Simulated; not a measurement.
Runs of the program on BiS. The structure is cubic, space group Pm-3m (No. 221). The conventional cell has a = 4.003 Å, b = 4.003 Å, c = 4.003 Å, α = 90.00°, β = 90.00°, γ = 90.00°. Around Bi (site symmetry m-3m) lie 8 S at 3.47 Å. S (site symmetry m-3m) has 8 Bi at 3.47 Å as nearest neighbours. The cell was built by a generator and needn't be a form met in nature.

```tsv
task	level	spin	cell	k mesh	cutoff (eV)	points for each segment of the path	gap on the mesh (eV)	pressure (GPa)	relaxed volume (Å³/atom)
relaxation of cell and atoms	PBEsol+D4	off	relaxed	7 × 7 × 7	420	-	none	0.0	21.58
relaxation of cell and atoms	RPBE+D3(BJ)	off	relaxed	7 × 7 × 7	420	-	none	0.0	(a)
relaxation of cell and atoms	PBEsol+D3(BJ)	off	relaxed	7 × 7 × 7	420	-	none	0.0	21.22
band structure	r2SCAN	SOC, no magnetisation	as given	5 × 5 × 5	500	14	none	-9.8	-
```

Alike in all rows: potentials or basis built-in PAW; smearing fermi-dirac 0.05 eV.

**Question.** Estimate the missing entries.

**Answer.** (a) 17.83.

Caveats: the PAW data sets come from PBE, with cores solved anew for the run's functional, which leaves a small shift of forces and pressure; the volume moved by over 15 % (some runs); the plane-wave basis is chosen anew once the cell has moved, so the energies of steps on either side of that aren't comparable (some runs); spin-orbit coupling is left out, which moves the levels of the heavy elements (some runs); pairwise dispersion overbinds metals, which lowers pressure and volume (some runs).

A k mesh can miss the band edges, and rows without SOC leave out spin-orbit coupling on Bi.

A gap of «none» marks a metal or a gap under the smearing width.

Runs at the PBE level aren't shown here.

Wall-clock times with 2 atoms in the input: PBEsol+D4 cell relaxation, 2.3 s; PBEsol+D3(BJ) cell relaxation, 2.4 s; RPBE+D3(BJ) cell relaxation, 2.6 s; r2SCAN band structure with spin-orbit coupling, 8.9 s. They ran on 2 threads of AMD EPYC 9R45 (Zen 5). Launch command: `dft run input.yaml --threads 2 --pin off --max-ram 5632MiB --backend cpu --events-out ev --progress --plain --runs-dir out`. This isn't a like-for-like benchmark. The hosts were shared with other jobs. The program was a development build.
